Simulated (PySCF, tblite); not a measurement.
# C2H7Cl2FGa2: geometry, infrared bands and NMR shifts

Aim: predict the infrared bands and NMR shifts of C2H7Cl2FGa2 (`C[CH2][Ga-]1([F])[Cl+][GaH2-][Cl+]1`).

The runs use tblite 0.8.0 and PySCF 2.14.0, with density-fitted response routines of our own; the level of theory stands in each step. All values are computed, except where a source is named. Atoms are numbered from 0 throughout.

### 1 The starting structure

14 atoms, charge 0, multiplicity 1; geometry from: force field or distance geometry start.

Bonds of the start (Å): C0–C1 1.50, C1–Ga2 2.00, Ga2–F3 1.78, Ga2–Cl4 2.21, Cl4–Ga5 2.20, Ga5–Cl6 2.20, Cl6–Ga2 2.22, C0–H7 1.10, C0–H8 1.10, C0–H9 1.12, C1–H10 1.09, C1–H11 1.13, Ga5–H12 1.58, Ga5–H13 1.62.

### 2 Relaxing the molecule with GFN2-xTB

Job settings and geometry (Å):

```
{"job": {"kind": "relax", "xc": "GFN2-xTB", "basis": "xTB"}, "charge": 0, "multiplicity": 1}
C     -1.907800     1.014600     0.271000
C     -1.758300    -0.469600     0.075900
Ga     0.187400    -0.910100     0.114100
F      0.540900    -2.550500     0.703900
Cl     1.429200     0.678300     1.026000
Ga     2.944200     0.172100    -0.482900
Cl     1.275500    -0.476200    -1.769200
H     -1.005400     1.376900     0.786900
H     -2.020400     1.450600    -0.736300
H     -2.850300     1.155900     0.863300
H     -2.265700    -0.828500    -0.824700
H     -2.286100    -0.948800     0.952200
H      3.823500     1.370400    -1.033200
H      3.892400    -1.035600     0.030800
```

On the command line:

```bash
$ OMP_NUM_THREADS=1 python probes_run.py task.json out
```

This one command runs all jobs of the session in turn.

What it wrote:

```text
step      E/eV     max force
  0    -660.65480    1.685
  1    -660.81913    1.032
  2    -660.96880    0.956
  3    -661.02735    0.617
  4    -661.06479    0.387
  5    -661.09012    0.489
  6    -661.11751    0.442
  7    -661.13165    0.333
  8    -661.14055    0.197
  9    -661.14847    0.273
 10    -661.15931    0.321
 11    -661.17068    0.357
 12    -661.18034    0.288
 13    -661.18911    0.264
 14    -661.19949    0.366
 15    -661.21122    0.364
 16    -661.22228    0.260
 17    -661.23109    0.249
 18    -661.23868    0.266
 19    -661.24791    0.369
 20    -661.25985    0.361
 21    -661.27142    0.238
 22    -661.27995    0.212
 23    -661.28602    0.237
 24    -661.29196    0.281
 25    -661.29852    0.225
 26    -661.30396    0.163
 27    -661.30806    0.157
 28    -661.31125    0.145
 29    -661.31435    0.165
 30    -661.31823    0.167
 31    -661.32312    0.197
 32    -661.32864    0.203
 33    -661.33437    0.227
 34    -661.33920    0.259
 35    -661.34287    0.159
 36    -661.34549    0.129
 37    -661.34830    0.136
 38    -661.35047    0.150
 39    -661.35296    0.128
 40    -661.35483    0.106
 41    -661.35641    0.094
 42    -661.35786    0.103
 43    -661.35913    0.104
 44    -661.36030    0.078
 45    -661.36139    0.064
 46    -661.36221    0.070
 47    -661.36288    0.072
 48    -661.36370    0.076
 49    -661.36496    0.081
 50    -661.36678    0.122
 51    -661.36879    0.102
 52    -661.37070    0.111
 53    -661.37251    0.116
 54    -661.37548    0.121
 55    -661.37973    0.185
 56    -661.38462    0.240
 57    -661.38896    0.220
 58    -661.39328    0.168
 59    -661.39741    0.139
 60    -661.40215    0.147
 61    -661.40764    0.228
 62    -661.41099    0.297
 63    -661.41177    0.290
 64    -661.41728    0.186
 65    -661.41962    0.146
 66    -661.42611    0.283
 67    -661.42938    0.276
 68    -661.43983    0.282
 69    -661.44466    0.245
 70    -661.44906    0.194
 71    -661.45303    0.120
 72    -661.45550    0.131
 73    -661.45816    0.148
 74    -661.46048    0.114
 75    -661.46242    0.121
 76    -661.46435    0.110
 77    -661.46733    0.136
 78    -661.47081    0.132
 79    -661.47338    0.104
 80    -661.47447    0.059
 81    -661.47482    0.041
 82    -661.47513    0.038
 83    -661.47562    0.058
 84    -661.47623    0.090
 85    -661.47697    0.088
 86    -661.47763    0.065
 87    -661.47808    0.048
 88    -661.47837    0.048
 89    -661.47866    0.051
 90    -661.47908    0.046
 91    -661.47960    0.051
 92    -661.48019    0.059
 93    -661.48080    0.058
 94    -661.48146    0.068
 95    -661.48216    0.049
 96    -661.48279    0.056
 97    -661.48331    0.056
 98    -661.48376    0.055
 99    -661.48422    0.046
100    -661.48470    0.038
101    -661.48508    0.046
102    -661.48533    0.036
103    -661.48550    0.028
104    -661.48564    0.021
105    -661.48579    0.031
106    -661.48593    0.034
107    -661.48606    0.030
108    -661.48623    0.033
109    -661.48643    0.032
110    -661.48663    0.031
111    -661.48674    0.019
112    -661.48679    0.015
113    -661.48682    0.012
114    -661.48685    0.013
115    -661.48688    0.013
116    -661.48690    0.009
```

Relaxation path: (not every step is listed)

| step | energy from step 0 (eV) | largest force (eV/Å) |
| --- | --- | --- |
| 0 | 0.0000 | 1.6852 |
| 1 | -0.1643 | 1.0323 |
| 2 | -0.3140 | 0.9564 |
| 3 | -0.3725 | 0.6173 |
| 4 | -0.4100 | 0.3869 |
| 5 | -0.4353 | 0.4885 |
| 6 | -0.4627 | 0.4423 |
| 7 | -0.4769 | 0.3334 |
| 8 | -0.4857 | 0.1968 |
| 18 | -0.5839 | 0.2660 |
| 28 | -0.6564 | 0.1451 |
| 38 | -0.6957 | 0.1502 |
| 48 | -0.7089 | 0.0765 |
| 58 | -0.7385 | 0.1679 |
| 68 | -0.7850 | 0.2817 |
| 78 | -0.8160 | 0.1322 |
| 88 | -0.8236 | 0.0477 |
| 98 | -0.8290 | 0.0551 |
| 108 | -0.8314 | 0.0333 |
| 111 | -0.8319 | 0.0188 |
| 112 | -0.8320 | 0.0148 |
| 113 | -0.8320 | 0.0121 |
| 114 | -0.8320 | 0.0126 |
| 115 | -0.8321 | 0.0127 |
| 116 | -0.8321 | 0.0088 |

Close pairs (by a distance rule), those that changed most:

| bond | before (Å) | after (Å) | change (Å) |
| --- | --- | --- | --- |
| Ga2–Cl6 | 2.218 | 2.354 | +0.136 |
| Ga2–Cl4 | 2.213 | 2.339 | +0.126 |
| Ga5–H13 | 1.619 | 1.548 | -0.071 |
| Cl4–Ga5 | 2.197 | 2.257 | +0.060 |
| C1–Ga2 | 1.995 | 2.051 | +0.055 |
| Ga5–Cl6 | 2.204 | 2.252 | +0.048 |
| C1–H11 | 1.130 | 1.093 | -0.036 |
| C0–H9 | 1.122 | 1.089 | -0.033 |

The final coordinates are the input of the step that follows.

### 3 Infrared spectrum with GFN2-xTB

Job settings and geometry (Å):

```
{"job": {"kind": "ir", "xc": "GFN2-xTB", "basis": "xTB"}, "charge": 0, "multiplicity": 1}
C     -1.372235     1.089503     0.092068
C     -1.709585    -0.395550     0.194140
Ga     0.010593    -1.503139     0.335492
F      0.214144    -3.202120     0.752145
Cl     1.679176    -0.337534     1.487162
Ga     2.473010     0.430769    -0.480811
Cl     1.279204    -1.110877    -1.608566
H     -0.909152     1.448852     1.011538
H     -0.681428     1.278051    -0.735054
H     -2.277441     1.668657    -0.083731
H     -2.248011    -0.730067    -0.698094
H     -2.350648    -0.591863     1.057751
H      1.908550     1.849322    -0.759545
H      3.983144     0.105524    -0.586662
```

What it wrote:

```text
mode    cm-1     km/mol
  1      29.4      0.05
  2      66.7      0.39
  3      73.4      1.56
  4      87.4      5.99
  5      93.5      5.77
  6      96.5      0.67
  7     129.9     19.78
  8     172.7      0.41
  9     228.0      6.23
 10     229.2     72.56
 11     247.9      1.72
 12     255.8     48.15
 13     279.2     19.66
 14     384.0      0.11
 15     429.2     58.89
 16     437.9     80.83
 17     492.6     39.09
 18     528.4    344.28
 19     661.0     91.98
 20     690.3    347.74
 21     930.8      7.87
 22     985.5     14.99
 23    1044.1      4.29
 24    1196.0     14.78
 25    1201.5      6.73
 26    1400.0      7.59
 27    1428.5      3.02
 28    1472.5     14.51
 29    1481.7      9.00
 30    1692.5    238.32
 31    1715.4    315.78
 32    2916.9     11.19
 33    2932.8      7.35
 34    2954.4     36.23
 35    3002.5     19.59
 36    3021.0     20.11
```

The strongest bands and the atoms that carry them (share of the mass-weighted mode):

| cm⁻¹ | km/mol | atoms |
| --- | --- | --- |
| 229 | 72.6 | Cl6 31 %, Cl4 29 %, Ga2 17 % |
| 429 | 58.9 | H13 49 %, H12 44 % |
| 438 | 80.8 | F3 54 %, C1 24 %, Ga2 14 % |
| 528 | 344.3 | H12 48 %, H13 47 % |
| 661 | 92.0 | H11 34 %, H10 34 %, C1 18 % |
| 690 | 347.7 | H12 52 %, H13 46 % |
| 1692 | 238.3 | H12 97 % |
| 1715 | 315.8 | H13 97 % |

### 4 Shielding tensors: PBE0/pcSseg-1

Same as in step 3 but for these lines:

```diff
@@ -1,2 +1,2 @@
-{"job": {"kind": "ir", "xc": "GFN2-xTB", "basis": "xTB"}, "charge": 0, "multiplicity": 1}
+{"job": {"kind": "nmr", "xc": "PBE0", "basis": "pcSseg-1"}, "charge": 0, "multiplicity": 1}
 C     -1.372235     1.089503     0.092068
```

Method: GIAO PBE0/pcSseg-1 NMR shielding, non-relativistic, gas phase.

What it wrote:

```text
coarse grid: 60432 points
cycle   1  E = -4948.8563057751  dE = -6.423e-01  |g| = 1.525e+00  |ddm| = 3.607e+00
cycle   2  E = -4948.5156256670  dE =  3.407e-01  |g| = 2.154e+00  |ddm| = 2.082e+00
cycle   3  E = -4949.0658147306  dE = -5.502e-01  |g| = 3.452e-01  |ddm| = 1.450e+00
cycle   4  E = -4949.0828756775  dE = -1.706e-02  |g| = 9.664e-02  |ddm| = 2.428e-01
cycle   5  E = -4949.0839742155  dE = -1.099e-03  |g| = 1.215e-02  |ddm| = 6.055e-02
cycle   6  E = -4949.0840048657  dE = -3.065e-05  |g| = 5.305e-03  |ddm| = 1.773e-02
cycle   7  E = -4949.0840113818  dE = -6.516e-06  |g| = 1.022e-03  |ddm| = 5.309e-03
final grid: 121696 points
cycle   8  E = -4949.0839531274  dE =  4.884e-08  |g| = 1.305e-03  |ddm| = 2.302e-03
cycle   9  E = -4949.0839528606  dE =  2.668e-07  |g| = 1.800e-03  |ddm| = 2.366e-03
cycle  10  E = -4949.0839534643  dE = -6.037e-07  |g| = 1.278e-04  |ddm| = 1.364e-03
cycle  11  E = -4949.0839534675  dE = -3.229e-09  |g| = 2.670e-05  |ddm| = 1.220e-04
cycle  12  E = -4949.0839534676  dE = -1.019e-10  |g| = 4.926e-06  |ddm| = 1.995e-05
converged SCF energy = -4949.0839534676

GIAO shielding tensors (ppm)
atom      isotropic    diamagn.    paramagn.     s11        s22        s33       span
  0 C      174.826     248.304     -73.478    168.371    171.953    184.155     15.784
  1 C      165.541     252.324     -86.783    151.075    164.931    180.618     29.543
  2 Ga    1549.717    2637.916   -1088.199   1354.518   1434.912   1859.722    505.204
  3 F      319.563     475.149    -155.586    240.068    329.722    388.898    148.829
  4 Cl     902.858    1150.487    -247.629    719.865    930.215   1058.495    338.630
  5 Ga    1438.838    2637.220   -1198.383   1287.711   1345.870   1682.932    395.222
  6 Cl     899.655    1150.350    -250.695    720.648    908.585   1069.732    349.085
  7 H       30.158      31.108      -0.950     25.302     30.043     35.129      9.828
  8 H       29.930      31.628      -1.697     24.176     31.417     34.197     10.021
  9 H       30.067      28.668       1.400     24.451     27.068     38.684     14.233
 10 H       30.205      29.975       0.230     25.490     27.952     37.175     11.685
 11 H       30.160      29.428       0.732     24.864     27.885     37.732     12.868
 12 H       26.313      28.140      -1.827     19.640     22.110     37.188     17.548
 13 H       26.488      27.335      -0.848     20.157     20.236     39.070     18.913
```

It took 53 s on 1 thread of Arm Neoverse V1, shared host; peak memory 1.1 GiB.

The references, computed at this level on geometries of the same kind, shield at (ppm): 1H TMS 31.72, 13C TMS 186.9, 19F CFCl3 170.9, 35Cl HCl 950. Their shielding less the atom's gives the shift. The references are single molecules in the gas phase, so shifts against H2O, NH3, PH3, H3PO4 or CFCl3 are not on the usual liquid scales and can be off by tens of ppm. Atoms listed in one row are averaged.

| atoms | environment | σ (ppm) | δ (ppm) |
| --- | --- | --- | --- |
| C1 | sp3 CH2 bonded to Ga | 165.5 | 21.4 |
| C0 | methyl carbon | 174.8 | 12.1 |
| H12 | hydrogen on a Ga bonded to 2 Cl, in a 4-membered ring | 26.31 | 5.40 |
| H13 | hydrogen on a Ga bonded to 2 Cl, in a 4-membered ring | 26.49 | 5.23 |
| H7, H8, H9 | hydrogen on a methyl carbon | 30.05 | 1.67 |
| H10, H11 | hydrogen on an sp3 CH2 bonded to Ga | 30.18 | 1.53 |
| Ga5 | Ga bonded to 2 Cl, 2 H, in a 4-membered ring | 1439 | – |
| Ga2 | Ga bonded to C, 2 Cl, F, in a 4-membered ring | 1550 | – |
| F3 | fluorine bonded to Ga | 319.6 | -148.6 |
| Cl4, Cl6 | chlorine bonded to 2 Ga, in a 4-membered ring | 901 | 49 |

Charges from the same density, by scheme (e):

| atoms | Mulliken | IAO | Hirshfeld | ESP fit |
| --- | --- | --- | --- | --- |
| C0 | -0.29 | -0.40 | -0.12 | -0.01 |
| C1 | -0.60 | -0.51 | -0.16 | -0.19 |
| Ga2 | 1.09 | 0.92 | 0.48 | 0.73 |
| F3 | -0.49 | -0.52 | -0.31 | -0.42 |
| Cl4, Cl6 | -0.37 | -0.20 | -0.07 | -0.21 |
| Ga5 | 0.51 | 0.44 | 0.31 | 0.56 |

Mayer bond orders: C0–C1 1.03, C1–Ga2 0.92, Ga2–F3 0.87, Ga2–Cl4 0.47, Cl4–Ga5 0.50, Ga5–Cl6 0.51, Cl6–Ga2 0.45.

### 5 Summary of results

| quantity | value |
| --- | --- |
| strongest single infrared mode (GFN2-xTB) | 690 cm⁻¹, 348 km/mol |
| zero-point energy (GFN2-xTB) | 50.0 kcal/mol |
| 13C shifts against TMS (PBE0/pcSseg-1) | 21.4, 12.1 ppm |
| 1H shifts against TMS (PBE0/pcSseg-1, means over atoms taken as alike) | 5.40, 5.23, 1.67, 1.53 ppm |
| 19F shifts against CFCl3 (PBE0/pcSseg-1) | -148.6 ppm |
| 35Cl shifts against HCl (PBE0/pcSseg-1, means over atoms taken as alike) | 49 ppm |
| shieldings of Ga (PBE0/pcSseg-1) | Ga5 1438.8, Ga2 1549.7 ppm |

What this shows: The optimisation took 116 steps and gained 0.832 eV; among the close pairs (by a distance rule), Ga2–Cl6 changed most, from 2.218 to 2.354 Å. All 36 modes are real, so the xTB geometry is a minimum. The strongest single mode, at 690 cm⁻¹, moves mainly H12 and H13. Unscaled tight-binding wavenumbers are off by several per cent, some by more. Its intensities can rank the bands wrongly. At PBE0/pcSseg-1: The widest tensor belongs to Ga2: span 505 ppm, with a paramagnetic part of -1088 ppm. Spin-orbit coupling is left out, which matters for shieldings and couplings at and beside the heavy atoms.
